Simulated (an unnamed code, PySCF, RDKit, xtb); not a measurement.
# CH5F2GeO+: from the formula to a structure, part 2 of 2

Only the formula CH5F2GeO+ is given (charge +1). Aim: find the structure of lowest free energy at 200 K, then its properties.

xtb, the unnamed code and PySCF; isolated molecules. The steps go on from the part before.

**12. Free energies and the winner**

Energies in kcal/mol from c838a; G adds the thermal terms to the CCSD(T)/def2-SVP + MP2/def2-TZVPP - MP2/def2-SVP energy. The columns left of the relaxed level are at the tight-binding geometries.

```
label                     SMILES     spin  GFN2-xTB  HF/STO-3G  r2SCAN-D4/def2-SVP  PBE0-D3(BJ)/pcseg-1  HF/def2-SVP  MP2/def2-SVP  CCSD(T)/def2-SVP + MP2/def2-TZVPP - MP2/def2-SVP     G  share at equilibrium     T1
c838a  [CH3][Ge]([OH2+])([F])[F]  singlet       0.0        0.0                 0.0                  0.0          0.0           0.0                                               0.0   0.0               100.0 %  0.012
c261a        C[OH+][GeH]([F])[F]  singlet      13.9        2.1                21.5                 23.2         18.4          23.2                                              23.9  23.6               < 0.1 %  0.012
c261b        C[OH+][GeH]([F])[F]  singlet      14.5        3.4                22.0                 23.3         18.5          23.3                                              24.0  23.8               < 0.1 %  0.012
```

Lowest found: c838a, `[CH3][Ge]([OH2+])([F])[F]`, a singlet of point group Cs. Bond lengths: C1–Ge4 1.902 Å, F2–Ge4 1.726 Å, F3–Ge4 1.726 Å, Ge4–O5 2.006 Å, C1–H6 1.095 Å, C1–H7 1.096 Å, C1–H8 1.095 Å, O5–H9 0.979 Å, O5–H10 0.979 Å. Some angles: C1–Ge4–F2 121.2°, C1–Ge4–F3 121.2°, C1–Ge4–O5 110.5°, F2–Ge4–F3 109.8°, F2–Ge4–O5 93.0°, F3–Ge4–O5 93.0°, Ge4–C1–H6 108.6°, Ge4–C1–H7 107.5°, Ge4–C1–H8 108.6°, Ge4–O5–H9 116.3°.

```xyz
10

C     0.2682    0.7708   -1.1562
F    -2.5950   -0.3886   -0.4847
F    -2.2084    2.3697   -0.0151
Ge   -1.4190    0.8586   -0.2837
O    -1.2148    0.4957    1.6790
H     0.6778   -0.2358   -1.0245
H     0.1005    0.9762   -2.2201
H     0.9259    1.5308   -0.7224
H    -1.4352    1.2347    2.2816
H    -1.6518   -0.3116    2.0183
```

**13. Density, orbitals and dipole (PBE0/def2-TZVPD)**

Input file input.yaml:

```yaml
crystal:
  periodic: [false, false, false]
  atoms:
    - {symbol: C, position_ang: [0.268236, 0.770775, -1.156245]}
    - {symbol: F, position_ang: [-2.594972, -0.388550, -0.484712]}
    - {symbol: F, position_ang: [-2.208410, 2.369748, -0.015103]}
    - {symbol: Ge, position_ang: [-1.419043, 0.858635, -0.283704]}
    - {symbol: O, position_ang: [-1.214803, 0.495706, 1.678989]}
    - {symbol: H, position_ang: [0.677830, -0.235772, -1.024454]}
    - {symbol: H, position_ang: [0.100489, 0.976221, -2.220146]}
    - {symbol: H, position_ang: [0.925871, 1.530790, -0.722449]}
    - {symbol: H, position_ang: [-1.435234, 1.234692, 2.281573]}
    - {symbol: H, position_ang: [-1.651832, -0.311567, 2.018274]}
basis:
  gaussian:
    orbitals: def2-TZVPD
hamiltonian:
  xc: {name: PBE0}
output:
  forces: true
  orbitals: {seedname: orbitals}
total_charge: 1
```

On the command line:

```bash
dft run input.yaml --threads 2 --pin off --max-ram 4350MiB --events-out events.jsonl --progress --plain --runs-dir runs
```

Standard output, cut to the lines that bear on the results:

```text
Warning: RAYON_NUM_THREADS=2 ignored (pool sized by the plan → 2); use --threads N
Functional definition: PBE0
  name "PBE0"
[...]
1433 factors; their error is unknown
[...]
mean field -65100.88551796 eV, -2392.4134158198 hartree, gradient 4.0e-5 eV, S^2 0.000000; 0 other end points of the search recorded, 0 dependent functions left out
[...]
reference -65100.88556303 eV, -2392.4134174762 hartree; 34, 34 occupied and 222, 222 virtual orbitals, 1433 factors
[...]
Atom 5 at     0.677830    -0.235772    -1.024454 Å, force    -0.054502     0.130466    -0.013589 eV/Å
Atom 6 at     0.100489     0.976221    -2.220146 Å, force     0.024815    -0.027196     0.138770 eV/Å
Atom 7 at     0.925871     1.530790    -0.722449 Å, force    -0.086600    -0.099363    -0.053111 eV/Å
Atom 8 at    -1.435234     1.234692     2.281573 Å, force     0.071590    -0.205984    -0.240656 eV/Å
Atom 9 at    -1.651832    -0.311567     2.018274 Å, force     0.134797     0.245914    -0.163964 eV/Å
Dipole moment:     0.726928    -0.211102     0.641315 e Å
```

It took 5.7 s on 2 threads of Intel Xeon 6975P-C (Granite Rapids), shared host; peak memory 0.84 GiB.

**14. Frequencies after a tight-binding relaxation (GFN2-xTB)**

Input file start.xyz:

```xyz
10
c838a
C      0.268236     0.770775    -1.156245
F     -2.594972    -0.388550    -0.484712
F     -2.208410     2.369748    -0.015103
Ge    -1.419043     0.858635    -0.283704
O     -1.214803     0.495706     1.678989
H      0.677830    -0.235772    -1.024454
H      0.100489     0.976221    -2.220146
H      0.925871     1.530790    -0.722449
H     -1.435234     1.234692     2.281573
H     -1.651832    -0.311567     2.018274
```

On the command line:

```bash
xtb start.xyz --gfn 2 --ohess tight --chrg 1
```

Standard output, cut to the lines that bear on the results:

```text
[...]
         ::                     SUMMARY                     ::
         :::::::::::::::::::::::::::::::::::::::::::::::::::::
         :: total energy             -19.783270548597 Eh    ::
         :: gradient norm              0.000140677365 Eh/a0 ::
         :: HOMO-LUMO gap              5.861401294226 eV    ::
         ::.................................................::
         :: SCC energy               -19.877920204398 Eh    ::
         :: -> isotropic ES            0.108412445153 Eh    ::
         :: -> anisotropic ES         -0.006216125810 Eh    ::
         :: -> anisotropic XC          0.001493925015 Eh    ::
         :: -> dispersion             -0.003932215266 Eh    ::
         :: repulsion energy           0.094649655801 Eh    ::
         :: add. restraining           0.000000000000 Eh    ::
         :: total charge               1.000000000000 e     ::
         :::::::::::::::::::::::::::::::::::::::::::::::::::::
[...]
          | TOTAL ENERGY              -19.783270548597 Eh   |
          | TOTAL ENTHALPY            -19.713125736074 Eh   |
          | TOTAL FREE ENERGY         -19.758190122736 Eh   |
          | GRADIENT NORM               0.000140673989 Eh/α |
[...]
```

**15. Electronic excitations (TD-PBE0/def2-SVPD)**

An in-house driver calls PySCF's response routines at TD-PBE0/def2-SVPD; it has no typed input.

Standard output:

```text
coarse grid: 40736 points
cycle   1  E = -2391.6304861662  dE = -3.126e-02  |g| = 9.422e-01  |ddm| = 3.708e+00
cycle   2  E = -2391.4097978465  dE =  2.207e-01  |g| = 1.543e+00  |ddm| = 2.686e+00
cycle   3  E = -2391.7806629445  dE = -3.709e-01  |g| = 1.617e-01  |ddm| = 1.510e+00
cycle   4  E = -2391.7849847602  dE = -4.322e-03  |g| = 5.369e-02  |ddm| = 2.077e-01
cycle   5  E = -2391.7854874930  dE = -5.027e-04  |g| = 1.077e-02  |ddm| = 4.393e-02
cycle   6  E = -2391.7855069577  dE = -1.946e-05  |g| = 3.601e-03  |ddm| = 1.346e-02
cycle   7  E = -2391.7855091770  dE = -2.219e-06  |g| = 5.456e-04  |ddm| = 3.592e-03
final grid: 85528 points
cycle   8  E = -2391.7855010389  dE = -3.607e-08  |g| = 7.070e-04  |ddm| = 2.010e-03
cycle   9  E = -2391.7855009506  dE =  8.830e-08  |g| = 9.656e-04  |ddm| = 1.500e-03
cycle  10  E = -2391.7855011478  dE = -1.972e-07  |g| = 6.245e-05  |ddm| = 8.621e-04
cycle  11  E = -2391.7855011486  dE = -7.471e-10  |g| = 1.582e-05  |ddm| = 6.480e-05
converged SCF energy = -2391.7855011486

Static polarisability (au): isotropic 41.848, principal 38.071 39.303 48.171

Singlet excitations
state   eV       nm        f      main configurations
  1   8.6637    143.1   0.24041   H->L 0.87
  2   8.8470    140.1   0.00702   H-1->L 0.88
  3   8.8889    139.5   0.00468   H->L+1 0.69, H-2->L 0.24
  4   9.0397    137.2   0.00109   H-3->L 0.88
  5   9.1725    135.2   0.09089   H-2->L 0.60, H->L+1 0.25
  6   9.5840    129.4   0.00011   H-1->L+1 0.90
  7   9.6422    128.6   0.02780   H-5->L 0.82, H-3->L+1 0.10
  8   9.6593    128.4   0.05545   H-4->L 0.88

Triplet excitations (Tamm-Dancoff, eV): 7.4010 8.3114 8.3168
```

The roots found:

```
excited state  energy (eV)  strength
            1        8.664    0.2404
            2        8.847    0.0070
            3        8.889    0.0047
            4        9.040    0.0011
            5        9.172    0.0909
            6        9.584    0.0001
            7        9.642    0.0278
            8        9.659    0.0554
```

**16. NMR shieldings (GIAO PBE0/pcSseg-1)**

An in-house driver calls PySCF's response routines at GIAO PBE0/pcSseg-1; it has no typed input.

Standard output:

```text
coarse grid: 40736 points
cycle   1  E = -2391.8163480408  dE = -5.128e-02  |g| = 1.291e+00  |ddm| = 2.918e+00
cycle   2  E = -2391.5242382953  dE =  2.921e-01  |g| = 1.924e+00  |ddm| = 1.885e+00
cycle   3  E = -2392.0071651715  dE = -4.829e-01  |g| = 2.514e-01  |ddm| = 1.185e+00
cycle   4  E = -2392.0157722285  dE = -8.607e-03  |g| = 8.777e-02  |ddm| = 1.762e-01
cycle   5  E = -2392.0169059119  dE = -1.134e-03  |g| = 1.508e-02  |ddm| = 5.007e-02
cycle   6  E = -2392.0169393208  dE = -3.341e-05  |g| = 4.122e-03  |ddm| = 8.811e-03
cycle   7  E = -2392.0169416246  dE = -2.304e-06  |g| = 8.866e-04  |ddm| = 2.599e-03
final grid: 85528 points
cycle   8  E = -2392.0169500091  dE =  5.073e-08  |g| = 1.177e-03  |ddm| = 1.554e-03
cycle   9  E = -2392.0169497335  dE =  2.757e-07  |g| = 1.648e-03  |ddm| = 1.982e-03
cycle  10  E = -2392.0169503285  dE = -5.950e-07  |g| = 1.362e-04  |ddm| = 1.128e-03
cycle  11  E = -2392.0169503314  dE = -2.829e-09  |g| = 2.164e-05  |ddm| = 7.758e-05
cycle  12  E = -2392.0169503314  dE = -6.366e-11  |g| = 7.050e-06  |ddm| = 1.616e-05
converged SCF energy = -2392.0169503314

GIAO shielding tensors (ppm)
atom      isotropic    diamagn.    paramagn.     s11        s22        s33       span
  0 C      178.588     256.100     -77.512    167.993    168.163    199.608     31.615
  1 F      268.483     474.770    -206.287    159.317    255.908    390.223    230.906
  2 F      268.480     473.258    -204.778    159.304    255.911    390.223    230.919
  3 Ge    1322.551    2754.968   -1432.417   1078.254   1222.067   1667.333    589.080
  4 O      271.604     391.208    -119.604    230.478    274.177    310.155     79.677
  5 H       29.049      30.837      -1.789     23.592     26.028     37.526     13.934
  6 H       28.879      25.773       3.106     23.494     25.538     37.605     14.111
  7 H       29.049      28.429       0.621     23.593     26.029     37.526     13.933
  8 H       25.913      26.618      -0.704     17.568     20.697     39.475     21.907
  9 H       25.913      27.775      -1.862     17.568     20.696     39.475     21.907
```

Isotropic shieldings, averaged over atoms that the bond graph makes equivalent (absolute, not shifts):

```
     atoms  shielding (ppm)
        C1            178.6
    F2, F3            268.5
       Ge4           1322.6
        O5            271.6
H6, H7, H8            28.99
   H9, H10            25.91
```

**17. One electron fewer at the same geometry (PBE0/def2-TZVPD)**

Edit input.yaml of step 13 so:

```diff
@@ -16,7 +16,7 @@
     orbitals: def2-TZVPD
+total_charge: 2
+magnetization:
+  spin_polarized: true
+  initial_magnetization: 1
 hamiltonian:
-  xc: {name: PBE0}
-output:
-  forces: true
-  orbitals: {seedname: orbitals}
-total_charge: 1
+  xc: pbe0
```

On the command line:

```bash
dft run input.yaml --threads 2 --pin off --max-ram 4350MiB --events-out events.jsonl --progress --plain --runs-dir runs
```

Standard output, cut to the lines that bear on the results:

```text
Warning: RAYON_NUM_THREADS=2 ignored (pool sized by the plan → 2); use --threads N
Functional definition: PBE0
  name "PBE0"
[...]
1433 factors; their error is unknown
[...]
mean field -65082.61457483 eV, -2391.7419710443 hartree, gradient 1.6e-5 eV, S^2 0.761426; 6 other end points of the search recorded, 0 dependent functions left out
reference -65082.61461621 eV, -2391.7419725651 hartree; 34, 33 occupied and 222, 223 virtual orbitals, 1433 factors
Total energy: -65082.61461621 eV, -2391.7419725651 hartree
```

Run time: 20 s. Hardware: 2 threads of Intel Xeon 6975P-C (Granite Rapids), shared host; peak memory 1 GiB.

Difference from the parent: 18.27 eV.

**18. One electron more at the same geometry (PBE0/def2-TZVPD)**

Edit input.yaml of step 17 so:

```diff
@@ -16,3 +16,2 @@
     orbitals: def2-TZVPD
-total_charge: 2
 magnetization:
@@ -22 +21,3 @@
   xc: pbe0
+scf:
+  lower_state_search: "off"
```

On the command line:

```bash
dft run input.yaml --threads 2 --pin off --max-ram 4350MiB --events-out events.jsonl --progress --plain --runs-dir runs
```

Standard output, cut to the lines that bear on the results:

```text
Warning: RAYON_NUM_THREADS=2 ignored (pool sized by the plan → 2); use --threads N
Functional definition: PBE0
  name "PBE0"
[...]
1433 factors; their error is unknown
[...]
mean field -65105.50153342 eV, -2392.5830512593 hartree, gradient 2.8e-6 eV, S^2 0.751775; 0 other end points of the search recorded, 0 dependent functions left out
reference -65105.50158200 eV, -2392.5830530447 hartree; 35, 34 occupied and 221, 222 virtual orbitals, 1433 factors
Total energy: -65105.50158200 eV, -2392.5830530447 hartree
Checks for a lower state left out: stability, starts, cluster_reference, orbital_swaps, neighbouring_geometries, increment
```

Wall time 6.6 s (2 threads of Intel Xeon 6975P-C (Granite Rapids), shared host); peak memory 0.89 GiB.

Parent less the species with the added electron: 4.62 eV.

**19. The triplet at the same geometry (PBE0/def2-TZVPD)**

Edit input.yaml of step 18 so:

```diff
@@ -16,8 +16,7 @@
     orbitals: def2-TZVPD
+total_charge: 1
 magnetization:
   spin_polarized: true
-  initial_magnetization: 1
+  initial_magnetization: 2
 hamiltonian:
-  xc: pbe0
-scf:
-  lower_state_search: "off"
+  xc: {name: PBE0}
```

On the command line:

```bash
dft run input.yaml --threads 2 --pin off --max-ram 4350MiB --events-out events.jsonl --progress --plain --runs-dir runs
```

Standard output, cut to the lines that bear on the results:

```text
Warning: RAYON_NUM_THREADS=2 ignored (pool sized by the plan → 2); use --threads N
Functional definition: PBE0
  name "PBE0"
[...]
1433 factors; their error is unknown
[...]
mean field -65093.50948256 eV, -2392.1423515186 hartree, gradient 1.8e-5 eV, S^2 2.008029; 6 other end points of the search recorded, 0 dependent functions left out
reference -65093.50954167 eV, -2392.1423536910 hartree; 35, 33 occupied and 221, 223 virtual orbitals, 1433 factors
Total energy: -65093.50954167 eV, -2392.1423536910 hartree
```

Run time: 19 s. Hardware: 2 threads of Intel Xeon 6975P-C (Granite Rapids), shared host; peak memory 1 GiB.

It lies 7.38 eV above the singlet.

**20. Results**

This closing draws on all 2 parts.

```
                                                      quantity                                                                    value
                                        lowest structure found                                   [CH3][Ge]([OH2+])([F])[F], singlet, Cs
                                                 next finalist                  C[OH+][GeH]([F])[F], singlet, 23.6 kcal/mol higher in G
                     share at equilibrium, among the finalists                                                                  100.0 %
                                                        funnel  22 starts, 16 minima at GFN2-xTB, 7 screening runs, 3 relaxed, 3 ranked
harmonic wavenumbers, lowest and highest (PBE0-D3(BJ)/pcseg-1)                                                         76 and 3751 cm⁻¹
                           rotational constants, same geometry                                            0.1141, 0.09924, 0.09393 cm⁻¹
                                 HOMO energy (PBE0/def2-TZVPD)                                                                -15.99 eV
                                 LUMO energy (PBE0/def2-TZVPD)                                                                 -6.34 eV
                               HOMO–LUMO gap (PBE0/def2-TZVPD)                                                                  9.65 eV
                         lowest excitation (TD-PBE0/def2-SVPD)                                                      8.66 eV (f = 0.240)
           lowest triplet excitation, same level, Tamm-Dancoff                                                                  7.40 eV
                                    vertical ionisation energy                                                                 18.27 eV
                vertical recombination energy (electron added)                                                                  4.62 eV
                                 vertical triplet less singlet                                                                 +7.38 eV
```

In words: The search ends on `[CH3][Ge]([OH2+])([F])[F]`. The margin of 23.6 kcal/mol over the next finalist is beyond the usual error of the last level; it says nothing of structures that weren't ranked. GFN2-xTB, HF/STO-3G, r2SCAN-D4/def2-SVP, PBE0-D3(BJ)/pcseg-1, HF/def2-SVP and MP2/def2-SVP already put its bonding pattern lowest among the structures in one piece. The search is not exhaustive (a finite list of starts, one conformer a finalist), so a lower isomer can't be ruled out. Patterns outside the rules of the enumeration were met only by chance.
